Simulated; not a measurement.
# Ti3SiO8: the cell at several levels of theory, part 2 of 3


Plane waves. The steps go on from the part before.

### Step 3. Relaxing with r2SCAN

The cell of step 2 is the starting point.

Contents of input.yaml:

```yaml
crystal:
  lattice:
    - [3.6746079318, 0.0, 0.0]
    - [0.0, 5.8923248718, 0.0]
    - [0.0, 0.0, 6.744810902]
  atoms:
    - { symbol: Si, position: [0.0, 0.0, 0.1021237568] }
    - { symbol: Ti, position: [0.5, 0.247334012, 0.411969836] }
    - { symbol: O, position: [0.5, 0.0, 0.570999717] }
    - { symbol: O, position: [0.5, 0.0, 0.167150732] }
    - { symbol: O, position: [0.0, 0.2251455243, 0.314055812] }
    - { symbol: O, position: [0.0, 0.2280103562, 0.9455216523] }
    - { symbol: Ti, position: [0.0, 0.5, 0.0718408246] }
    - { symbol: Ti, position: [0.5, 0.752665988, 0.411969836] }
    - { symbol: O, position: [0.5, 0.5, 0.5682276118] }
    - { symbol: O, position: [0.5, 0.5, 0.1765627572] }
    - { symbol: O, position: [0.0, 0.7748544757, 0.314055812] }
    - { symbol: O, position: [0.0, 0.7719896438, 0.9455216523] }
kpoints:
  mp_grid: { grid: [6, 4, 4] }
hamiltonian:
  xc: r2scan
scf:
  occupations: { method: fermi_dirac, width: 0.02 }
relax:
  f_tol: 0.005
  cell: {}
```

What it wrote:

```text
Engine: dft, x86_64-unknown-linux-gnu
Pseudopotentials: kind: paw
Pseudopotential: Si, paw, valence charge 4, recommended cutoff 500 eV (meta_gga), Si.paw
Pseudopotential: Ti, paw, valence charge 12, recommended cutoff 500 eV (meta_gga), Ti.paw
Pseudopotential: O, paw, valence charge 6, recommended cutoff 500 eV (meta_gga), O.paw
Functional definition: r2SCAN
  parameter k0 = 0.174
  parameter k1 = 0.065
  parameter a1 = 4.9479
  exchange = r2scan_x(k0 = k0, k1 = k1, a1 = a1)
  correlation = r2scan_c
Crystal: 12 atoms, lattice volume = 146.039 Å³
Basis set: ecut = 500 eV, 3705 PW (Γ), exchange–correlation on 108×180×200 points (64 copies of the dense FFT grid, shifted against one another)
Bands: 56, of which v1, the nominal top of the filled ones, is band 44 counted from 1 (43 counted from 0)
Symmetry: 4 space group operations
Space group: Pmm2 (ITA 25), of the structure as read, at distance tolerance 5.3e-5 Å
k-points: 36 of 96 (time reversal used)
Non-local potential: Si, projectors of the file, l = 0: 2, l = 1: 2, l = 2: 2
Non-local potential: Ti, projectors of the file, l = 0: 3, l = 1: 2, l = 2: 3, l = 3: 1
Non-local potential: O, projectors of the file, l = 0: 2, l = 1: 2, l = 2: 1
PAW form: soft (Blöchl's): semilocal exchange-correlation on the pseudo side does not see the compensation charge
PAW frozen core: Si, regenerated for the run's functional (the file was generated under x = pbe(κ = 0.804, μ = 0.2195149727645171), c = pbe(β = 0.06672455060314922))
PAW frozen core: Ti, regenerated for the run's functional (the file was generated under x = pbe(κ = 0.804, μ = 0.2195149727645171), c = pbe(β = 0.06672455060314922))
PAW frozen core: O, regenerated for the run's functional (the file was generated under x = pbe(κ = 0.804, μ = 0.2195149727645171), c = pbe(β = 0.06672455060314922))
PAW one-centre angular grid: Si, 302 points (default); XC on 160 Gauss nodes
PAW one-centre angular grid: Ti, 590 points (default); XC on 160 Gauss nodes
PAW one-centre angular grid: O, 302 points (default); XC on 160 Gauss nodes
Initial density: superposition of atomic densities (neutral atoms: chi_scale 0, normalization atom), corrected by the library's trained network
Initial wavefunctions: pseudopotential atomic-orbital guess
Functional: x = r2scan, c = r2scan; τ floored in thin density (d = 2e-4 eV/Å³)
SCF iter   1: F=—  HF=-12716.689680 eV  |F-HF|=—  |Δ(HF+E_count)|=         —  Δρ=2.29e-2  dr2=1.01e0  dr2_τ=7.98e-1  ethr=1.77e-3  ⟨swp⟩=6.9  Hψ=7916  notcnv=0
preconditioner: auto → Resta (q_TF=auto, 2.507 Å⁻¹)  ε∞=5.5  [insulator: Δε(μ)=3.850 eV  Ē_g=11.601 eV  σ=0.020 eV  W_gap=1.00  n_scr=38 (ndim 8)  ℏωp=24.6 eV  f_vac=0.179  D(μ)=0.00/eV (n_scr^D=0)  ε∞_Penn≈5.5]
SCF iter   2: F=—  HF=-12716.878622 eV  |F-HF|=—  |Δ(HF+E_count)|=   1.89e-1  Δρ=1.34e-2  dr2=1.78e-1  dr2_τ=5.82e-2  ethr=1.15e-3  ⟨swp⟩=2.4  Hψ=3564  notcnv=0  defer=137
SCF iter   3: F=—  HF=-12716.858297 eV  |F-HF|=—  |Δ(HF+E_count)|=   2.03e-2  Δρ=4.33e-3  dr2=2.21e-2  dr2_τ=1.42e-3  ethr=2.03e-4  ⟨swp⟩=2.1  Hψ=3128  notcnv=0  defer=29
automatic band count: iteration 3 solves 53 bands in place of 56: the levels show a gap, and the empty bands left out lie too high to hold charge; the band table lists the bands solved (type scf.n_extra_bands for more)
SCF iter   4: F=—  HF=-12716.857658 eV  |F-HF|=—  |Δ(HF+E_count)|=   6.38e-4  Δρ=1.57e-3  dr2=3.03e-3  dr2_τ=5.13e-4  ethr=2.51e-5  ⟨swp⟩=2.0  Hψ=3029  notcnv=0  defer=29
SCF iter   5: F=—  HF=-12716.857701 eV  |F-HF|=—  |Δ(HF+E_count)|=   4.28e-5  Δρ=4.29e-4  dr2=3.08e-4  dr2_τ=4.20e-5  ethr=3.45e-6  ⟨swp⟩=2.0  Hψ=3127  notcnv=0  defer=29
SCF iter   6: F=—  HF=-12716.856732 eV  |F-HF|=—  |Δ(HF+E_count)|=   9.69e-4  Δρ=1.90e-4  dr2=7.86e-5  dr2_τ=5.33e-6  ethr=3.50e-7  ⟨swp⟩=2.0  Hψ=2784  notcnv=0  defer=29
SCF iter   7: F=—  HF=-12716.857200 eV  |F-HF|=—  |Δ(HF+E_count)|=   4.68e-4  Δρ=1.56e-4  dr2=3.91e-5  dr2_τ=3.87e-6  ethr=8.93e-8  ⟨swp⟩=2.0  Hψ=2831  notcnv=0  defer=29
SCF iter   8: F=—  HF=-12716.857196 eV  |F-HF|=—  |Δ(HF+E_count)|=   3.43e-6  Δρ=3.56e-5  dr2=3.22e-6  dr2_τ=2.09e-7  ethr=4.45e-8  ⟨swp⟩=2.0  Hψ=2772  notcnv=0  defer=29
SCF iter   9: F=—  HF=-12716.857198 eV  |F-HF|=—  |Δ(HF+E_count)|=   1.44e-6  Δρ=2.97e-5  dr2=1.27e-6  dr2_τ=1.52e-7  ethr=3.66e-9  ⟨swp⟩=2.0  Hψ=2871  notcnv=0  defer=29
SCF iter  10: F=-12716.857198 eV  HF=-12716.857198 eV  |F-HF|=3.35e-8  |Δ(HF+E_count)|=   7.21e-8  Δρ=6.85e-6  dr2=6.81e-8  dr2_τ=7.45e-9  ethr=1.14e-10  ⟨swp⟩=3.3  Hψ=7845  notcnv=0
SCF 1 converged in 10 iterations: F = -12716.857198 eV  dr2 = 6.81e-8
relax step   1: F+E_penalty+E_count = -12716.85719779 eV  Δ(F+E_penalty+E_count) = +0.000e0 eV  max|allowed force component| = 3.931e-1 eV/Å  Δτ_max = 0.0000 Å  P = -4.750 GPa  Ω = 146.039 Å³  (10 SCF iters, dr2 threshold 1.00e-7 eV, accepted)
[... from here on, the SCF cycles and remarks between the steps are left out ...]
relax step   2: F+E_penalty+E_count = -12716.94651111 eV  Δ(F+E_penalty+E_count) = -8.931e-2 eV  max|allowed force component| = 1.719e-1 eV/Å  Δτ_max = 0.0786 Å  P = -1.688 GPa  Ω = 138.770 Å³  energy of the carried Pulay correction = +4.443e-3 eV  (9 SCF iters, dr2 threshold 1.20e-6 eV, accepted)
relax step   3: F+E_penalty+E_count = -12716.99088050 eV  Δ(F+E_penalty+E_count) = -4.437e-2 eV  max|allowed force component| = 2.231e-1 eV/Å  Δτ_max = 0.1073 Å  P = +1.557 GPa  Ω = 130.792 Å³  energy of the carried Pulay correction = +9.590e-3 eV  (9 SCF iters, dr2 threshold 1.20e-6 eV, accepted)
relax step   4: F+E_penalty+E_count = -12716.99745504 eV  Δ(F+E_penalty+E_count) = -6.575e-3 eV  max|allowed force component| = 1.238e-1 eV/Å  Δτ_max = 0.0224 Å  P = +1.033 GPa  Ω = 130.077 Å³  energy of the carried Pulay correction = +1.007e-2 eV  (7 SCF iters, dr2 threshold 1.20e-6 eV, accepted)
relax step   5: F+E_penalty+E_count = -12717.00200183 eV  Δ(F+E_penalty+E_count) = -4.547e-3 eV  max|allowed force component| = 3.639e-2 eV/Å  Δτ_max = 0.0250 Å  P = -0.039 GPa  Ω = 129.567 Å³  energy of the carried Pulay correction = +1.041e-2 eV  (7 SCF iters, dr2 threshold 1.20e-6 eV, accepted)
relax step   6: F+E_penalty+E_count = -12717.00230114 eV  Δ(F+E_penalty+E_count) = -2.993e-4 eV  max|allowed force component| = 1.798e-2 eV/Å  Δτ_max = 0.0054 Å  P = +0.012 GPa  Ω = 129.275 Å³  energy of the carried Pulay correction = +1.060e-2 eV  (7 SCF iters, dr2 threshold 8.28e-8 eV, accepted)
relax step   7: F+E_penalty+E_count = -12717.00232314 eV  Δ(F+E_penalty+E_count) = -2.200e-5 eV  max|allowed force component| = 1.491e-2 eV/Å  Δτ_max = 0.0018 Å  P = -0.009 GPa  Ω = 129.241 Å³  energy of the carried Pulay correction = +1.063e-2 eV  (7 SCF iters, dr2 threshold 2.02e-8 eV, rejected (line search))
relax step   8: F+E_penalty+E_count = -12717.00233189 eV  Δ(F+E_penalty+E_count) = -3.075e-5 eV  max|allowed force component| = 5.808e-3 eV/Å  Δτ_max = 0.0008 Å  P = +0.000 GPa  Ω = 129.286 Å³  energy of the carried Pulay correction = +1.059e-2 eV  (9 SCF iters, accepted)
relax step   9: F+E_penalty+E_count = -12717.00232281 eV  Δ(F+E_penalty+E_count) = +9.079e-6 eV  max|allowed force component| = 1.282e-3 eV/Å  Δτ_max = 0.0003 Å  P = -0.003 GPa  Ω = 129.301 Å³  energy of the carried Pulay correction = +1.059e-2 eV  (6 SCF iters, dr2 threshold 2.11e-9 eV, accepted)
relax step  10: F+E_penalty+E_count = -12716.98992110 eV  Δ(F+E_penalty+E_count) = +1.240e-2 eV  max|allowed force component| = 2.975e-3 eV/Å  Δτ_max = 0.0000 Å  P = +0.034 GPa  Ω = 129.301 Å³  stress off target by 4.47e-2 GPa  SCF on the basis re-selected at this cell (its energy is not comparable with the rows above)  (8 SCF iters)
basis re-selected at this cell: Δ(F+E_penalty+E_count) = +1.240e-2 eV, ΔP = +0.037 GPa vs the last step (what re-selecting the basis moved, of the pressure what is left beyond the Pulay correction that the steps carried, after the strain that the cell walked since its last selection, with what the two solves' SCF thresholds leave and, on support functions, any second-order correction that the steps lacked; it is no measure of the basis error at this ecutwfc). The dense FFT grid was sized anew with the basis: this SCF ran on 27×45×45 points, the steps before it on 27×45×50, so part of this shift can come from that change (see relax.cell in the input reference). This SCF's stress stands 4.47e-2 GPa from its target on what of the cell is left free (relax.cell.stress_tol is 5.00e-2 GPa) and its largest allowed force component is 2.98e-3 eV/Å (relax.f_tol is 5.00e-3 eV/Å): within both
SCF converged after 8 iterations
Free energy (F): -12716.989921 eV
Harris-Foulkes:  -12716.989921 eV  (|F-HF|=3.64e-11)
Internal energy: -12716.989921 eV  (E = F + TS)
E sigma→0 (E₀):  -12716.989921 eV
Fermi energy:    8.459338 eV
--- Per-component energies (eV) ---
  E_band       = -764.416079
  E_kinetic    = 2286.189994
  E_local      = -6536.220228  (includes V_loc(G=0)·N_el)
  E_nonlocal   = 406.551943
  E_hartree    = 2564.351649
  E_xc         = -924.841068
  E_vxc        = -1306.027413  (∫ρ·V_xc dr)
  E_paw        = -4964.062728  (= ΣΔE_a)
  E_vpaw       = -829.037383  (= ΣTr[D̂ρ^β])
  E_aug_tail   = 0.008585  (compensation charges beyond the density's cutoff)
  E_vtau       = 85.414877  (kinetic-family band-sum trace: ∫τ·v_τ [+ j·A + Jᵃ·Aᵃ] dr)
  E_ewald      = -5547.875737
  E_core_change = -1.092332  (= ΣΔE_core)
  E_smearing   = -0.000000  (= −TS)
  E_closure    = 0.000000  (closes the sum)
  Σ components = -12716.989921   (vs F -12716.989921, Δ=0.00e0)
--- Forces (eV/Å), atoms counted from 1 ---
  atom   1  Si     0.00000000     0.00000000     0.00142170
  atom   2  Ti     0.00000000     0.00099655    -0.00153954
  atom   3  O      0.00000000     0.00000000     0.00297888
  atom   4  O      0.00000000     0.00000000    -0.00121353
  atom   5  O      0.00000000    -0.00044566     0.00037986
  atom   6  O      0.00000000    -0.00206508    -0.00146519
  atom   7  Ti     0.00000000     0.00000000     0.00000653
  atom   8  Ti     0.00000000    -0.00099655    -0.00153954
  atom   9  O      0.00000000     0.00000000     0.00196229
  atom  10  O      0.00000000     0.00000000     0.00013969
  atom  11  O      0.00000000     0.00044566     0.00037986
  atom  12  O      0.00000000     0.00206508    -0.00146519
  max |Σ_I F_I| component: 4.58e-5 eV/Å
--- Stress (GPa, compression-positive) ---
        0.034485       0.000000       0.000000
        0.000000       0.044703       0.000000
        0.000000       0.000000       0.023654
  P = ⅓ Tr σ = 0.0343 GPa (0.343 kbar)
--- Band table (eV; the first three rows and the last of 36) ---
  k-point 0: bands = ["-51.4488", "-51.3995", "-51.3016", "-27.0644", "-26.7517", "-26.6492", "-26.6295", "-26.6081", "-26.5789", "-26.5439", "-26.4844", "-26.4690", "-13.2179", "-11.6334", "-11.2646", "-10.9913", "-10.5962", "-10.3602", "-10.1652", "-10.0512", "0.7484", "1.1895", "1.5051", "2.0401", "2.3750", "2.9352", "3.1076", "3.2131", "3.4385", "3.6483", "4.4372", "4.5308", "4.5824", "4.7705", "5.1591", "5.1608", "5.4243", "5.5441", "5.7316", "5.7437", "6.1127", "6.2761", "6.5839", "6.6822", "10.3806", "10.7673", "11.0801", "11.3018", "11.3771", "11.5372", "11.8325", "12.1930", "12.6124", "12.8282", "12.8764", "12.9629"]
[... 3 lines left out ...]
--- Relaxed structure (9 steps of the walk, 8 accepted, 1 SCFs on fresh bases) ---
  F+E_penalty+E_count = -12716.98992110 eV   max|allowed force component| = 2.975e-3 eV/Å   (the final SCF, on the basis selected at the relaxed cell)
  cell:  # Å, volume = 129.3006 Å³
    - [3.638526524304654, 0.0, 0.0]
    - [0.0, 5.8777544674776845, 0.0]
    - [0.0, 0.0, 6.045935753607683]
  atoms:
    - { symbol: Si, position: [2.1838270233316012e-35, 2.1275282493943845e-20, 0.0877066610701006] }
    - { symbol: Ti, position: [0.5, 0.24730637059624486, 0.4296944288811282] }
    - { symbol: O, position: [0.5, 2.1275282493943845e-20, 0.602872791886395] }
    - { symbol: O, position: [0.5, 2.1275282493943845e-20, 0.15855902746414416] }
    - { symbol: O, position: [4.804419451329523e-35, 0.22518094468279956, 0.3196020140073778] }
    - { symbol: O, position: [-2.009120861465073e-34, 0.22641417820311163, 0.9142000683834407] }
    - { symbol: Ti, position: [2.1838270233316012e-35, 0.5, 0.0507390899805135] }
    - { symbol: Ti, position: [0.5, 0.7526936294037553, 0.4296944288811282] }
    - { symbol: O, position: [0.5, 0.5, 0.6034801793575398] }
    - { symbol: O, position: [0.5, 0.5, 0.16964922769741378] }
    - { symbol: O, position: [4.804419451329523e-35, 0.7748190553172006, 0.3196020140073778] }
    - { symbol: O, position: [-2.009120861465073e-34, 0.7735858217968885, 0.9142000683834407] }
```

Wall time 52 s (1 × NVIDIA H100 80GB HBM3 with 2 threads of AMD EPYC 7R13 (Zen 3), shared host); peak host memory 1.1 GiB.

The steps:

| step | energy change (meV/atom) | largest force (eV/Å) | pressure (GPa) | volume (Å³/atom) |
| --- | --- | --- | --- | --- |
| 1 | 0.0 | 0.3931 | -4.75 | 12.170 |
| 2 | -7.4 | 0.1719 | -1.69 | 11.564 |
| 3 | -11.1 | 0.2231 | 1.56 | 10.899 |
| 4 | -11.7 | 0.1238 | 1.03 | 10.840 |
| 5 | -12.1 | 0.0364 | -0.04 | 10.797 |
| 6 | -12.1 | 0.0180 | 0.01 | 10.773 |
| 7* | -12.1 | 0.0149 | -0.01 | 10.770 |
| 8 | -12.1 | 0.0058 | 0.00 | 10.774 |
| 9 | -12.1 | 0.0013 | 0.00 | 10.775 |
| 10 | -11.1 | 0.0030 | 0.03 | 10.775 |

A star marks a trial step that the optimiser took back.

Step 10 solves the same cell on a plane-wave basis chosen anew, so the energy can jump there without a move.

The table lists every geometry solved, with passes on a fresh basis, whose energies don't compare exactly with the rows above.

|  | before | after | change |
| --- | --- | --- | --- |
| a (Å) | 3.675 | 3.639 | -0.98 % |
| b (Å) | 5.892 | 5.878 | -0.25 % |
| c (Å) | 6.745 | 6.046 | -10.36 % |
| volume (Å³/atom) | 12.170 | 10.775 | -11.46 % |
| shortest distance (Å) | 1.709 | 1.695 | -0.85 % |
| space group | Pmm2 | Pmm2 | same |

(Continued in part 3 of 3.)
